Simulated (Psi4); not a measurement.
**SiF3 (SMILES F[Si](F)F), step by step**

Aim: a structure relaxation (doublet SiF3, UB97-3c/def2-mTZVP), then a single-point energy (singlet [SiF3]+, B97-3c/def2-mTZVP), then a geometry optimisation (singlet [SiF3]+, B97-3c/def2-mTZVP), then the energy (doublet SiF3, UB97-3c/def2-mTZVP) of F3Si. 

The results are computed with Psi4 1.11.

### Step 1. The molecule

The species is SiF3 (4 atoms), meant as a doublet with charge 0. As SMILES, `F[Si](F)F`. The shape is that of a PBE0-D4/def2-TZVP optimisation. The run starts from this shape.

Bond lengths: F1–Si2 1.581 Å, Si2–F3 1.581 Å, Si2–F4 1.581 Å. Angles: F1–Si2–F3 107.9°, F1–Si2–F4 107.9°, F3–Si2–F4 107.9°.

### Step 2. A structure relaxation at UB97-3c/def2-mTZVP (density fitting) (run 1)

f3si.inp

```
memory 1.6 GB

molecule m {
  0 2
  F      0.784850    -0.507040     1.151700
  Si    -0.282750     0.213060     0.234280
  F     -0.994260    -0.892250    -0.644340
  F      0.492160     1.186230    -0.741640
  symmetry c1
}

set globals {
  reference uks
}

E, wfn = optimize('b97-3c', return_wfn=True)
print_variables()
```

Started as:

```bash
$ psi4 f3si.inp f3si.out -n 1
```

f3si.out:

```text
[...]
  Running in c1 symmetry.
[...]
  Nuclear repulsion =  176.798451223300987
[...]
  Multiplicity = 2
[...]
  Nalpha       = 21
  Nbeta        = 20
[...]
    Number of basis functions: 79
[...]
   @DF-UKS iter   1:  -588.82915116024162   -2.33187e-01   9.65307e-03 ADIIS/DIIS
[...]
   @DF-UKS iter   5:  -588.99724286115998   -6.82121e-13   8.18000e-09 DIIS
[...]
   @S^2 Observed:                7.517976119E-01
[...]
  @DF-UKS Final Energy:  -588.99724286115998
   => Energetics <=
    Nuclear Repulsion Energy =            174.7510128370499558
    One-Electron Energy =               -1167.4020014724324028
    Two-Electron Energy =                 455.8343855262535271
    DFT Exchange-Correlation Energy =     -52.1659544117464620
    Empirical Dispersion Energy =          -0.0146853402845611
    VV10 Nonlocal Energy =                  0.0000000000000000
    Total Energy =                       -588.9972428611599753
  UHF NO Occupations:
  HONO-2 :   19  A 1.9998331
  HONO-1 :   20  A 1.9994930
[...]
  -Total Gradient:
     Atom            X                  Y                   Z
    ------   -----------------  -----------------  -----------------
       1       -0.000216163762     0.000163250222    -0.000109438546
       2       -0.000142618607    -0.000077743375    -0.000035835815
       3       -0.000190207909     0.000255928275     0.000145304798
       4        0.000288689062     0.000284224585    -0.000087455736
[...]
```

The script printed:

```text
Optimizer: Optimization complete!
```

Run time: 32 s. Hardware: 1 thread of AMD EPYC 9B14 (Zen 4), shared host; peak memory 0.44 GiB.

Step by step:

```tsv
step	energy from the first frame kept (eV)	largest force (eV/Å)
0	0.0000	0.7010
1	-0.0164	0.2463
2	-0.0183	0.0352
3	-0.0184	0.0176
4	-0.0184	0.0174
5	-0.0184	0.0201
6	-0.0184	0.0579
7	-0.0186	0.0290
8	-0.0185	0.0213
```

After the run. Bond lengths: F1–Si2 1.600 Å, Si2–F3 1.600 Å, Si2–F4 1.600 Å. Angles: F1–Si2–F3 107.8°, F1–Si2–F4 107.9°, F3–Si2–F4 107.8°.

### Step 3. The singlet cation: the energy at B97-3c/def2-mTZVP (density fitting) (run 2)

calc.inp

```
memory 1600 mb

molecule geom {
  1 1
  F      0.794229    -0.513962     1.164420
  Si    -0.286295     0.215980     0.237377
  F     -1.004476    -0.902851    -0.652047
  F      0.498217     1.199454    -0.751213
  symmetry c1
}


E, wfn = energy('b97-3c', return_wfn=True)
```

Started as:

```bash
$ psi4 -n 1 calc.inp calc.out
```

calc.out:

```text
[...]
  Running in c1 symmetry.
[...]
  Nuclear repulsion =  174.750995487755432
[...]
  Multiplicity = 1
[...]
  Nalpha       = 20
  Nbeta        = 20
[...]
    Number of basis functions: 79
[...]
   @DF-RKS iter   1:  -588.44399355394035    1.10737e-01   8.96403e-03 ADIIS/DIIS
[...]
   @DF-RKS iter   8:  -588.61081644710544   -4.02826e-07   5.81399e-07 DIIS
[...]
  @DF-RKS Final Energy:  -588.61081644710544
   => Energetics <=
    Nuclear Repulsion Energy =            174.7509954877554321
    One-Electron Energy =               -1155.1723846319925997
    Two-Electron Energy =                 443.6004294916434105
    DFT Exchange-Correlation Energy =     -51.7751714598201858
    Empirical Dispersion Energy =          -0.0146853346914867
    VV10 Nonlocal Energy =                  0.0000000000000000
    Total Energy =                       -588.6108164471054351
[...]
 Multipole Moments:
 ------------------------------------------------------------------------------------
     Multipole            Electronic (a.u.)      Nuclear  (a.u.)        Total (a.u.)
 ------------------------------------------------------------------------------------
 L = 1.  Multiply by 2.5417464519 to convert [e a0] to [Debye]
 Dipole X            :         -0.6873848           -0.3618008           -1.0491856
 Dipole Y            :          0.5186301            0.2729777            0.7916078
 Dipole Z            :          0.5699645            0.3000049            0.8699693
 Magnitude           :                                                    1.5761599
[...]
```

It took 4.5 s on 1 thread of AMD EPYC 9B14 (Zen 4), shared host; peak memory 0.39 GiB.

### Step 4. The singlet cation: a structure relaxation at B97-3c/def2-mTZVP (density fitting) (run 3)

f3si.in

```
memory 1.6 GB

molecule geom {
  1 1
  F      1.50087529    -0.97124742     2.20043489
  Si    -0.54101914     0.40814305     0.44857752
  F     -1.89818454    -1.70614112    -1.23219025
  F      0.94149368     2.26663956    -1.41958683
  units bohr
  symmetry c1
}


optimize("b97-3c")
```

Started as:

```bash
$ psi4 -i f3si.in -o f3si.out -n 1
```

f3si.out:

```text
[...]
  Running in c1 symmetry.
[...]
  Nuclear repulsion =  174.750995604715115
[...]
  Multiplicity = 1
[...]
  Nalpha       = 20
  Nbeta        = 20
[...]
    Number of basis functions: 79
[...]
   @DF-RKS iter   1:  -588.44399355432415    1.10737e-01   8.96403e-03 DIIS/ADIIS
[...]
   @DF-RKS iter   7:  -588.66444219570747   -2.61480e-12   4.06265e-09 DIIS
[...]
  @DF-RKS Final Energy:  -588.66444219570747
   => Energetics <=
    Nuclear Repulsion Energy =            179.3912523580206653
    One-Electron Energy =               -1164.0028399281882230
    Two-Electron Energy =                 447.8547349107694231
    DFT Exchange-Correlation Energy =     -51.8900912505107144
    Empirical Dispersion Energy =          -0.0174982857985282
    VV10 Nonlocal Energy =                  0.0000000000000000
    Total Energy =                       -588.6644421957074655
[...]
  -Total Gradient:
     Atom            X                  Y                   Z
    ------   -----------------  -----------------  -----------------
       1       -0.000037056303     0.000051987270    -0.000067475117
       2        0.000048028312     0.000118249667    -0.000122922833
       3       -0.000113728712    -0.000196907665     0.000067244966
       4       -0.000192516876    -0.000328112251     0.000091003043
[...]
    Final optimized geometry and variables:
    Molecular point group: c1
    Full point group: C1
    Geometry (in Bohr), charge = 1, multiplicity = 1:
    F            1.353407068204    -0.850992515534     2.406970090958
    SI          -0.000505860034    -0.001324691811    -0.000023116800
    F           -2.131272121876    -1.606568544612    -1.110099556594
    F            0.778609979911     2.459511792803    -1.296836492712
    Psi4 run time: 0:00:26.31
[...]
```

The script printed:

```text
Optimizer: Optimization complete!
```

It took 27 s on 1 thread of AMD EPYC 9B14 (Zen 4), shared host; peak memory 0.44 GiB.

Step by step:

```tsv
step	energy from the first frame kept (eV)	largest force (eV/Å)
0	0.0000	6.0589
1	-0.7479	3.8488
2	-1.2524	1.5614
3	-1.4204	0.6749
4	-1.4584	0.1121
5	-1.4597	0.0282
6	-1.4592	0.0328
7	-1.4602	0.0298
8	-1.4597	0.0365
9	-1.4592	0.0719
10	-1.4592	0.0201
```

After the run. Bond lengths: F1–Si2 1.529 Å, Si2–F3 1.529 Å, Si2–F4 1.529 Å. Angles: F1–Si2–F3 120.1°, F1–Si2–F4 119.9°, F3–Si2–F4 120.0°.

### Step 5. The energy at UB97-3c/def2-mTZVP (density fitting) (run 4)

job.in

```
memory 1600 mb

molecule m {
  0 2
  F
  Si 1 r2
  F 2 r3 1 a3
  F 2 r4 1 a4 3 d4

  r2 = 1.529005
  r3 = 1.52906
  a3 = 120.14613
  r4 = 1.528623
  a4 = 119.87473
  d4 = 179.96506
  symmetry c1
}

set reference uks

e_tot, wfn = energy("b97-3c", return_wfn=True)
print_variables()
```

Started as:

```bash
$ psi4 -i job.in -o job.out -n 1
```

job.out:

```text
[...]
  Running in c1 symmetry.
[...]
  Nuclear repulsion =  179.391246098846295
[...]
  Multiplicity = 2
[...]
  Nalpha       = 21
  Nbeta        = 20
[...]
    Number of basis functions: 79
[...]
   @DF-UKS iter   1:  -588.75122312364726   -3.73141e-02   9.96646e-03 DIIS/ADIIS
[...]
   @DF-UKS iter   8:  -588.93047585818215   -1.03279e-07   9.18347e-07 DIIS
[...]
   @S^2 Observed:                7.541255263E-01
[...]
  @DF-UKS Final Energy:  -588.93047585818215
   => Energetics <=
    Nuclear Repulsion Energy =            179.3912460988462954
    One-Electron Energy =               -1176.1164052359313246
    Two-Electron Energy =                 460.0270555618651542
    DFT Exchange-Correlation Energy =     -52.2148739996289706
    Empirical Dispersion Energy =          -0.0174982833333184
    VV10 Nonlocal Energy =                  0.0000000000000000
    Total Energy =                       -588.9304758581821488
  UHF NO Occupations:
  HONO-2 :   19  A 1.9997982
  HONO-1 :   20  A 1.9984565
[...]
 Multipole Moments:
 ------------------------------------------------------------------------------------
     Multipole            Electronic (a.u.)      Nuclear  (a.u.)        Total (a.u.)
 ------------------------------------------------------------------------------------
 L = 1.  Multiply by 2.5417464519 to convert [e a0] to [Debye]
 Dipole X            :          0.0015115           -0.0002550            0.0012565
 Dipole Y            :          0.0009161           -0.0010232           -0.0001071
 Dipole Z            :          0.0003448           -0.0000994            0.0002454
 Magnitude           :                                                    0.0012848
[...]
```

Wall time 5.4 s (1 thread of AMD EPYC 9B14 (Zen 4), shared host); peak memory 0.39 GiB.

### Step 6. Outcome

```
                                                               quantity          value
                     run 1, UB97-3c/def2-mTZVP: total energy at the end  -588.99724 Eh
                               run 1, UB97-3c/def2-mTZVP: dipole moment         1.34 D
          run 1, UB97-3c/def2-mTZVP: HOMO energy (highest over α and β)       -6.58 eV
           run 1, UB97-3c/def2-mTZVP: LUMO energy (lowest over α and β)       -5.26 eV
                                        run 1, UB97-3c/def2-mTZVP: ⟨S²⟩          0.752
                                    singlet cation, run 2: total energy  -588.61082 Eh
                                     singlet cation, run 2: HOMO energy      -17.58 eV
                                     singlet cation, run 2: LUMO energy      -14.12 eV
                                   singlet cation, run 2: HOMO–LUMO gap        3.46 eV
                         singlet cation, run 3: total energy at the end  -588.66444 Eh
                                     singlet cation, run 3: HOMO energy      -18.27 eV
                                     singlet cation, run 3: LUMO energy      -10.66 eV
                                   singlet cation, run 3: HOMO–LUMO gap        7.61 eV
                                run 4, UB97-3c/def2-mTZVP: total energy  -588.93048 Eh
                               run 4, UB97-3c/def2-mTZVP: dipole moment         0.00 D
          run 4, UB97-3c/def2-mTZVP: HOMO energy (highest over α and β)       -3.80 eV
           run 4, UB97-3c/def2-mTZVP: LUMO energy (lowest over α and β)       -3.08 eV
                                        run 4, UB97-3c/def2-mTZVP: ⟨S²⟩          0.754
adiabatic ionisation energy (to the singlet cation, no zero-point term)       9.056 eV
```

What this shows: The adiabatic ionisation energy (to the singlet cation, no zero-point term) is 9.06 eV (874 kJ/mol). The optimisation (run 1, UB97-3c/def2-mTZVP) took 9 steps and changed the energy by -0.018 eV. The optimisation (singlet cation, run 3) took 11 steps and changed the energy by -1.459 eV.
